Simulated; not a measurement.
# C2H6AlFSi: molecular dynamics, part 2 of 2

Purpose: to follow the molecule's vibrations and see whether its bonds hold. The start is relaxed first. Runs: 40 steps of 2 fs at constant energy, with velocities drawn for 500 K; 150 steps of 0.5 fs under a Langevin thermostat at 2000 K. SMILES of the start: F[C]([AlH2])=C[SiH3].

UKS r2SCANh/STO-3G. Earlier steps stand in the parts before.

## (8) The trajectory

One step in 6; energies are changes from step 0:

| time (fs) | T (K) | potential energy change (meV/atom) |
| --- | --- | --- |
| 0.0 | 1818 | 0.0 |
| 3.0 | 1482 | 51.0 |
| 6.0 | 1387 | 67.8 |
| 9.0 | 1169 | 95.6 |
| 12.0 | 1287 | 91.0 |
| 15.0 | 1041 | 117.0 |
| 18.0 | 1061 | 102.5 |
| 21.0 | 1136 | 79.9 |
| 24.0 | 1368 | 54.9 |
| 27.0 | 1287 | 70.7 |
| 30.0 | 1259 | 67.0 |
| 33.0 | 1250 | 71.8 |
| 36.0 | 1125 | 92.5 |
| 39.0 | 1028 | 119.7 |
| 42.0 | 900 | 140.1 |
| 45.0 | 1176 | 110.3 |
| 48.0 | 1230 | 85.6 |
| 51.0 | 1399 | 67.8 |
| 54.0 | 1744 | 52.7 |
| 57.0 | 1525 | 82.2 |
| 60.0 | 1184 | 114.2 |
| 63.0 | 1077 | 127.1 |
| 66.0 | 920 | 127.4 |
| 69.0 | 1101 | 97.1 |
| 72.0 | 1008 | 90.4 |
| 75.0 | 1364 | 57.7 |

time (fs), T (K) and a bar:
```
      0.0       1818 ##############################
      3.5       1410 ################
      6.5       1423 #################
     10.0       1120 ######
     13.0       1227 ##########
     16.5       1040 ###
     19.5       1139 #######
     23.0       1221 ##########
     26.0       1403 ################
     29.5       1277 ############
     32.5       1240 ##########
     36.0       1125 ######
     39.0       1028 ###
     42.5        938 
     45.5       1216 #########
     49.0       1321 #############
     52.0       1446 #################
     55.5       1670 #########################
     58.5       1441 #################
     62.0       1045 ####
     65.0        988 ##
     68.5       1064 ####
     71.5       1051 ####
     75.0       1364 ###############
```

## (9) Frames from the trajectory

Positions (Å) and forces (eV/Å):

```xyz
11
time_fs=9.5 T=1109 dE=1.0983
F    -0.890    0.029    1.709    0.755   -0.734   -1.961
C    -0.442    0.513    0.452   -0.479    0.475    0.509
Al   -0.986    2.336    0.108    1.281    0.254   -1.399
C     0.318   -0.155   -0.492    0.720   -0.473    1.875
Si    0.923   -1.941   -0.196   -3.243    3.002    2.243
H     0.053    2.880   -0.790    0.614    0.173   -0.312
H    -2.014    3.402    0.173   -0.974   -0.407    0.888
H     0.868    0.447   -1.236   -0.945    0.078   -0.061
H    -0.295   -2.649   -0.248   -0.766   -0.751    0.342
H     1.389   -1.915    1.156    0.450   -0.451    0.228
H     1.676   -2.627   -1.057    2.588   -1.165   -2.352
11
time_fs=19.0 T=1094 dE=0.9778
F    -0.991    0.043    1.637    0.490   -1.077    0.326
C    -0.475    0.498    0.452   -0.565   -0.069   -1.027
Al   -1.012    2.341    0.026    2.402   -1.030   -0.603
C     0.396   -0.189   -0.381   -1.294    1.635    0.033
Si    1.046   -1.911   -0.219   -0.152    0.042   -0.088
H     0.446    2.677   -0.273   -0.827    1.361   -0.218
H    -2.254    3.160   -0.142   -0.086   -0.197    0.216
H     0.530    0.396   -1.305    0.475   -0.234    0.191
H    -0.172   -2.644   -0.176   -0.257   -0.947   -0.212
H     1.495   -1.891    1.120    0.729   -0.502    0.771
H     2.043   -2.569   -1.128   -0.916    1.018    0.610
11
time_fs=28.0 T=1242 dE=0.8222
F    -1.062    0.015    1.573    0.308   -0.203    0.328
C    -0.538    0.506    0.404    0.056    0.196   -0.087
Al   -1.004    2.321   -0.048   -0.205    1.377    0.949
C     0.429   -0.153   -0.283   -1.301   -1.905    0.141
Si    1.097   -1.887   -0.217    2.333   -1.520    0.697
H     0.207    3.303    0.145   -1.217   -0.750   -0.549
H    -2.498    2.775   -0.123    1.287   -0.366   -0.231
H     0.457    0.140   -1.301    0.831    1.427   -1.361
H     0.128   -3.064   -0.186    0.899    1.493   -0.470
H     1.893   -2.079    1.032   -0.756    0.198   -0.790
H     2.226   -2.013   -1.297   -2.235    0.052    1.373
11
time_fs=37.5 T=1113 dE=1.1677
F    -1.134   -0.048    1.539    0.002    0.307   -1.292
C    -0.584    0.481    0.361    0.864    0.331    1.376
Al   -0.993    2.308   -0.107   -3.752   -0.755    1.126
C     0.388   -0.194   -0.275   -0.651   -0.839    1.304
Si    1.194   -1.845   -0.191   -0.024   -1.581   -0.162
H    -0.500    3.626    0.234    1.574    0.841   -0.090
H    -2.540    2.434   -0.181    1.002   -0.195   -0.607
H     0.910    0.338   -1.032    0.160    0.905   -1.121
H     0.451   -3.118   -0.494    0.248    1.376    0.498
H     2.169   -2.172    0.859   -0.623    0.429   -0.149
H     1.912   -1.525   -1.356    1.201   -0.821   -0.884
11
time_fs=47.0 T=1217 dE=1.0506
F    -1.215   -0.112    1.453   -1.147   -0.635    0.416
C    -0.578    0.454    0.401    1.205    1.592    0.147
Al   -1.060    2.344   -0.112   -1.089   -1.736    0.329
C     0.397   -0.217   -0.257   -0.377    0.948    1.637
Si    1.314   -1.772   -0.217   -1.705   -0.038   -0.586
H    -0.457    3.728   -0.038    0.298   -0.531    0.038
H    -2.474    2.112   -0.583    0.082    0.700   -0.177
H     0.997    0.517   -0.698    1.069    1.304   -2.074
H     0.377   -2.767   -0.546   -0.533   -1.279    0.545
H     2.156   -2.019    0.879    0.581   -0.313    0.899
H     1.985   -1.678   -1.423    1.617   -0.011   -1.176
11
time_fs=56.0 T=1617 dE=0.7499
F    -1.315   -0.169    1.383    0.914    0.321   -0.160
C    -0.516    0.538    0.482   -1.315   -0.366    0.439
Al   -1.160    2.323   -0.095    1.588   -0.518   -1.209
C     0.475   -0.075   -0.213    0.467   -0.409   -0.184
Si    1.419   -1.708   -0.284    1.004   -0.168    0.760
H    -0.140    3.467   -0.367   -0.828   -0.744    0.668
H    -2.409    2.257   -0.916   -0.366    0.250    0.379
H     0.821    0.565   -0.983    0.942    1.349   -1.016
H     0.435   -2.706   -0.178   -0.648   -1.061   -0.441
H     2.135   -1.911    0.977    0.004    0.353   -0.440
H     2.453   -2.052   -1.381   -1.762    0.993    1.205
11
time_fs=65.5 T=953 dE=1.4158
F    -1.381   -0.230    1.327    1.823   -0.351    0.006
C    -0.503    0.551    0.584    0.530    0.799   -3.850
Al   -1.265    2.280   -0.109   -0.429   -2.729    0.117
C     0.613    0.144   -0.243   -2.963   -2.822    2.421
Si    1.502   -1.654   -0.311   -0.319    1.727    2.053
H    -0.203    3.176   -0.258    1.907    2.119   -0.147
H    -2.523    2.562   -0.883   -0.211   -0.328    0.461
H     0.832    0.787   -1.089    0.501    0.889    0.230
H     0.578   -2.775   -0.058    0.258    0.559   -0.687
H     2.250   -1.638    1.003   -0.220   -0.139   -1.560
H     2.413   -1.890   -1.476   -0.879    0.276    0.957
11
time_fs=75.0 T=1364 dE=0.6351
F    -1.311   -0.256    1.272    1.375    0.294   -0.940
C    -0.488    0.592    0.489   -3.103   -0.500    0.442
Al   -1.352    2.231   -0.111    0.860    1.512    0.503
C     0.589    0.185   -0.210    0.865   -2.019    0.617
Si    1.532   -1.546   -0.287   -1.570    2.466    2.155
H    -0.324    3.381   -0.077   -0.646   -0.593   -0.271
H    -2.792    2.624   -0.512    0.799   -0.824    0.253
H     1.075    1.069   -0.608    0.679   -0.038   -0.882
H     0.622   -2.700   -0.274    0.477    0.520    0.514
H     2.579   -1.402    0.753   -0.790   -0.752   -0.423
H     2.197   -1.598   -1.484    1.054   -0.068   -1.968
```

Reading of run 2. Against a set 2000 K the second half averages 1198 K with a spread of 241 K; 99 meV/atom has gone into potential energy, and a thermostat that acts over some 200 fs has not made it up in 75 fs. No bond forms or breaks.

## (10) What came out

This closing draws on all 2 parts.

```
                                 quantity                                    value
                  relaxation of the start                  5 moves, 0.365 eV lower
                            run 1: length                         40 steps of 2 fs
  run 1: temperature, first and last step                            500 and 257 K
          run 1: temperature, second half            mean 254 K, from 119 to 374 K
     run 1: potential energy, second half  +28 meV/atom from this run's first step
run 1: largest change of the total energy                            3.34 meV/atom
            run 1: bonds formed or broken                                        0
                            run 2: length                      150 steps of 0.5 fs
  run 2: temperature, first and last step                          1818 and 1364 K
          run 2: temperature, second half          mean 1198 K, from 856 to 1761 K
     run 2: potential energy, second half  +99 meV/atom from this run's first step
            run 2: bonds formed or broken                                        0
```

In words: Mean temperatures of the second halves: 254 K, 1198 K. No bond formed or broke in any run. 75 fs on 11 atoms is far too short and small for converged averages. The nuclei move classically, without zero-point motion, which matters most for hydrogen. In so small a basis the energies are only a sketch.

Wall-clock times with 11 atoms in the input: r2SCANh/STO-3G relaxation, 46 s; r2SCANh/STO-3G dynamics (2 runs), 4.7 to 16 min each. They ran on one thread of Intel Xeon Platinum 8259CL (Skylake/Cascade Lake). Launch command: `dft run input.yaml --threads 1 --pin off --max-ram 2048MiB --backend cpu --events-out ev --progress --plain --runs-dir out`. This isn't a like-for-like benchmark. The hosts were shared, and the program was a development build.
